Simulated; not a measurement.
# YbP (WC type): response to moved atoms and strain, part 2 of 2

Aim: move atoms of YbP (WC type) or strain its cell, and read the forces, the stress and the rise in energy. This structure was made by substitution into a known type, so it needn't be the compound's stable form.

DFT PBE, scalar-relativistic, plane waves, PAW.

**3. Atom 1 (Yb) moved 0.12 Å along z**

input.yaml

```yaml
crystal:
  lattice:
    - [4.0678572419, 0.0, 0.0]
    - [-2.033928621, 3.5228677105, 0.0]
    - [0.0, 0.0, 3.3093588176]
  atoms:
    - { symbol: Yb, position: [0.0, 0.0, 0.0362608005], spin: -0.32 }
    - { symbol: P, position: [0.6666666667, 0.3333333333, 0.5] }
basis:
  ecutwfc: 420
  ecutrho_ratio: 4
kpoints:
  mp_grid: { grid: [10, 10, 10] }
hamiltonian:
  xc: pbe
scf:
  occupations: { method: gaussian, width: 0.05 }
  lower_state_search: "off"
output:
  forces: true
  stress: true
  eigenvalues: true
  populations: true
magnetization:
  spin_polarized: true
checkpoint:
  read: start.run
  write: ck
  compress: false
  write_wavefunctions: false
  write_every: 100000
```

start.run holds the converged state of the cell before the atoms were moved.

On the command line:

```
$ dft run input.yaml --threads 2 --pin off --max-ram 2662MiB --backend cpu --events-out ev --progress --plain --runs-dir out
```

Output (excerpt; [...] marks lines left out):

```text
Warning: checkpoint.read: the run can stay near the saved state's solution: 1 site(s) moved relative to the saved geometry (max |Δs| = 3.626e-2 fractional); the SCF starts from the saved state under `checkpoint.density_extrapolation: transplant`, in force with no word given. A run without [...]
Warning: RAYON_NUM_THREADS=2 ignored (pool sized by the plan → 2); use --threads N
Yb: projections on atomic orbitals take those of the free atom [Kr 4d10] 4f14 5s2 5p6 5d0 6s2, of charge +0.00 (hamiltonian.pseudopotentials.projection_atoms); the dataset's partial waves leave at most 1.5e-4 of an orbital's norm unspanned inside its sphere
[...]
Pseudopotentials: kind: paw
Pseudopotential: Yb, paw, valence charge 24, recommended cutoff 420 eV (normal), Yb.paw
Pseudopotential: P, paw, valence charge 5, recommended cutoff 420 eV (normal), P.paw
Functional definition: PBE
[...]
Crystal: 2 atoms, lattice volume = 47.425 Å³
[...]
Spin contamination: 0.0021 ħ² per cell (⟨S²⟩ above its minimum at these occupations)
Per-site moments (μB) at R_I (Å): [(-0.29547690039414265, 1.1572857678044954), (-0.03226853841511144, 1.1572857678044954)]
Free energy (F): -14552.605502 eV
[...]
E sigma→0 (E₀):  -14552.602214 eV
Entropy (-TS):   -0.006577 eV (-3.288 meV/atom)
Fermi energy:    10.309141 eV
[...]
--- Forces (eV/Å), atoms counted from 1 ---
  atom   1  Yb     0.00000000    -0.00000000    -0.44410931
  atom   2  P      0.00000000    -0.00000000     0.44411918
[...]
--- Stress (GPa, compression-positive) ---
        0.373428      -0.000000       0.000000
       -0.000000       0.373428       0.000000
        0.000000       0.000000       0.186292
  P = ⅓ Tr σ = 0.3110 GPa (3.110 kbar)
--- Band table (eV; the first three rows and the last of 232) ---
  k-point 0 ↑: bands = ["-40.7918", "-13.0500", "-13.0500", "-12.8365", "-0.0595", "9.1578", "9.1578", "9.9375", "9.9992", "10.0541", "10.0541", "10.0964", "10.0964", "10.1688", "11.2033", "12.4246", "13.5457", "16.1070", "16.1070"]
[...]
--- Löwdin populations: 2 sites ---
  site symbol       q [e]    m [muB]
     0     Yb     23.8769    -0.2867
     1      P      5.0734    -0.0552
  spilling = 0.001716 (of n_electrons = 29.000000)
```

Wall time 17 s (2 threads of Arm Neoverse V2, shared host); peak memory 0.48 GiB.

Read off: volume 23.712 Å³/atom, pressure 0.31 GPa, a metal on this mesh, spin moments in the atoms' spheres Yb -0.30 μB.

Forces on the atoms, as numbers:

| atom | x (eV/Å) | y (eV/Å) | z (eV/Å) |
| --- | --- | --- | --- |
| Yb1 | 0.000 | 0.000 | -0.444 |
| P2 | 0.000 | 0.000 | 0.444 |

**4. Strain e2 = -0.02, atoms carried along**

input.yaml

```yaml
crystal:
  lattice:
    - [4.0678572419, 0.0, 0.0]
    - [-2.033928621, 3.4524103563, 0.0]
    - [0.0, 0.0, 3.3093588176]
  atoms:
    - { symbol: Yb, position: [0.0, 0.0, 0.0], spin: -0.32 }
    - { symbol: P, position: [0.6666666667, 0.3333333333, 0.5] }
basis:
  ecutwfc: 420
  ecutrho_ratio: 4
kpoints:
  mp_grid: { grid: [10, 10, 10] }
hamiltonian:
  xc: pbe
scf:
  occupations: { method: gaussian, width: 0.05 }
output:
  forces: true
  stress: true
  eigenvalues: true
  populations: true
magnetization:
  spin_polarized: true
```

On the command line:

```
$ dft run input.yaml --threads 2 --pin off --max-ram 2662MiB --backend cpu --events-out ev --progress --plain --runs-dir out
```

Output (excerpt; [...] marks lines left out):

```text
Warning: where an SCF of this run starts from atoms to list the orders of its open shells, Yb (site 0, from 0) starts with -0.44 μB on its 4f shell, in the place of the -0.32 μB that the deck gives it: an open f shell starts with all that it can hold by Hund's first rule. To start from [...]
Warning: RAYON_NUM_THREADS=2 ignored (pool sized by the plan → 2); use --threads N
Yb: projections on atomic orbitals take those of the free atom [Kr 4d10] 4f14 5s2 5p6 5d0 6s2, of charge +0.00 (hamiltonian.pseudopotentials.projection_atoms); the dataset's partial waves leave at most 1.5e-4 of an orbital's norm unspanned inside its sphere
[...]
[... 4 set-up lines as earlier in the session ...]
[...]
Crystal: 2 atoms, lattice volume = 46.476 Å³
[...]
Spin contamination: 0.0022 ħ² per cell (⟨S²⟩ above its minimum at these occupations)
Per-site moments (μB) at R_I (Å): [(-0.27238121833797413, 1.169301686338932), (-0.029423889942760295, 1.169301686338932)]
Free energy (F): -14552.626081 eV
[...]
E sigma→0 (E₀):  -14552.622936 eV
Entropy (-TS):   -0.006290 eV (-3.145 meV/atom)
Fermi energy:    10.593441 eV
[...]
--- Forces (eV/Å), atoms counted from 1 ---
  atom   1  Yb    -0.00000000     0.09061649     0.00000000
  atom   2  P      0.00000000    -0.09061589     0.00000000
[...]
--- Stress (GPa, compression-positive) ---
        0.688509      -0.000000       0.000000
       -0.000000       2.064271      -0.000000
        0.000000      -0.000000       0.895417
  P = ⅓ Tr σ = 1.2161 GPa (12.161 kbar)
--- Band table (eV; the first three rows and the last of 372) ---
  k-point 0 ↑: bands = ["-40.4969", "-12.7541", "-12.7484", "-12.5347", "0.1455", "9.4105", "9.5214", "10.2309", "10.2433", "10.3330", "10.3459", "10.3472", "10.3648", "10.4461", "11.6352", "12.4495", "13.9125", "16.3939", "16.6247"]
[...]
--- Löwdin populations: 2 sites ---
  site symbol       q [e]    m [muB]
     0     Yb     23.8945    -0.2636
     1      P      5.0562    -0.0502
  spilling = 0.001700 (of n_electrons = 29.000000)
```

It took 39 s on 2 threads of Arm Neoverse V2, shared host; peak memory 0.59 GiB.

Read off: volume 23.238 Å³/atom, pressure 1.22 GPa, no gap, spin moments in the atoms' spheres Yb -0.27 μB.

Forces on the atoms, as numbers:

```
atom  x (eV/Å)  y (eV/Å)  z (eV/Å)
 Yb1     0.000     0.091     0.000
  P2     0.000    -0.091     0.000
```

**5. Strain e3 = +0.02, atoms carried along**

input.yaml: that of step 4 with these lines changed.

```diff
@@ -3,4 +3,4 @@
     - [4.0678572419, 0.0, 0.0]
-    - [-2.033928621, 3.4524103563, 0.0]
-    - [0.0, 0.0, 3.3093588176]
+    - [-2.033928621, 3.5228677105, 0.0]
+    - [0.0, 0.0, 3.375545994]
   atoms:
```

On the command line:

```
$ dft run input.yaml --threads 2 --pin off --max-ram 2662MiB --backend cpu --events-out ev --progress --plain --runs-dir out
```

Output (excerpt; [...] marks lines left out):

```text
Warning: where an SCF of this run starts from atoms to list the orders of its open shells, Yb (site 0, from 0) starts with -0.44 μB on its 4f shell, in the place of the -0.32 μB that the deck gives it: an open f shell starts with all that it can hold by Hund's first rule. To start from [...]
Warning: RAYON_NUM_THREADS=2 ignored (pool sized by the plan → 2); use --threads N
Yb: projections on atomic orbitals take those of the free atom [Kr 4d10] 4f14 5s2 5p6 5d0 6s2, of charge +0.00 (hamiltonian.pseudopotentials.projection_atoms); the dataset's partial waves leave at most 1.5e-4 of an orbital's norm unspanned inside its sphere
[...]
[... 4 set-up lines as earlier in the session ...]
[...]
Crystal: 2 atoms, lattice volume = 48.373 Å³
[...]
Spin contamination: 0.0022 ħ² per cell (⟨S²⟩ above its minimum at these occupations)
Per-site moments (μB) at R_I (Å): [(-0.2551466792188002, 1.1930023840891535), (-0.02952523768386917, 1.1930023840891535)]
Free energy (F): -14552.625036 eV
[...]
E sigma→0 (E₀):  -14552.621967 eV
Entropy (-TS):   -0.006137 eV (-3.069 meV/atom)
Fermi energy:    10.026631 eV
[...]
--- Forces (eV/Å), atoms counted from 1 ---
  atom   1  Yb     0.00000000     0.00000000     0.00000000
  atom   2  P     -0.00000000     0.00000000     0.00000000
[...]
--- Stress (GPa, compression-positive) ---
       -0.780039      -0.000000       0.000000
       -0.000000      -0.780039       0.000000
        0.000000       0.000000      -2.346478
  P = ⅓ Tr σ = -1.3022 GPa (-13.022 kbar)
--- Band table (eV; the first three rows and the last of 168) ---
  k-point 0 ↑: bands = ["-41.0902", "-13.3427", "-13.3427", "-13.1560", "-0.2297", "9.0217", "9.0217", "9.6687", "9.6941", "9.7753", "9.7753", "9.8090", "9.8090", "9.8808", "11.1920", "11.7076", "13.1625", "15.8304", "15.8304"]
[...]
--- Löwdin populations: 2 sites ---
  site symbol       q [e]    m [muB]
     0     Yb     23.8561    -0.2473
     1      P      5.0937    -0.0488
  spilling = 0.001730 (of n_electrons = 29.000000)
```

It took 15 s on 2 threads of Arm Neoverse V2, shared host; peak memory 0.45 GiB.

In short: volume 24.187 Å³/atom, pressure -1.30 GPa, no gap, spin moments in the atoms' spheres Yb -0.26 μB.

**6. The distortions side by side**

This closing draws on all 2 parts.

| change | change of free energy (meV/atom) | largest force (eV/Å) | largest change of stress (GPa) |
| --- | --- | --- | --- |
| atom 1 (Yb) moved 0.08 Å along x | 5.80 | 0.298 | 1.08 |
| atom 1 (Yb) moved 0.12 Å along z | 13.31 | 0.444 | 0.37 |
| strain e2 = -0.02, atoms carried along | 3.02 | 0.091 | 2.07 |
| strain e3 = +0.02, atoms carried along | 3.54 | 0.000 | 2.34 |

Moving atom 1 by 0.08 Å meets a restoring force of 0.297 eV/Å along the move, a force constant of about 3.7 eV/Å². Moving atom 1 by 0.12 Å meets a restoring force of 0.444 eV/Å along the move, a force constant of about 3.7 eV/Å². The strain e2 = -0.02 changes that stress component by +2.07 GPa (compression positive), a ratio of 103 GPa; that is a secant over a finite strain with the atoms carried along, not the elastic constant. The strain e3 = +0.02 changes that stress component by -2.34 GPa (compression positive), a ratio of 117 GPa; that is a secant over a finite strain with the atoms carried along, not the elastic constant. No change lowers the energy by more than 0.5 meV/atom; other distortions weren't tried. No U acts on the 4f shell, so its levels can lie too near the Fermi level. Spin–orbit coupling is left out, though the cell holds Yb; it splits the 4f levels.
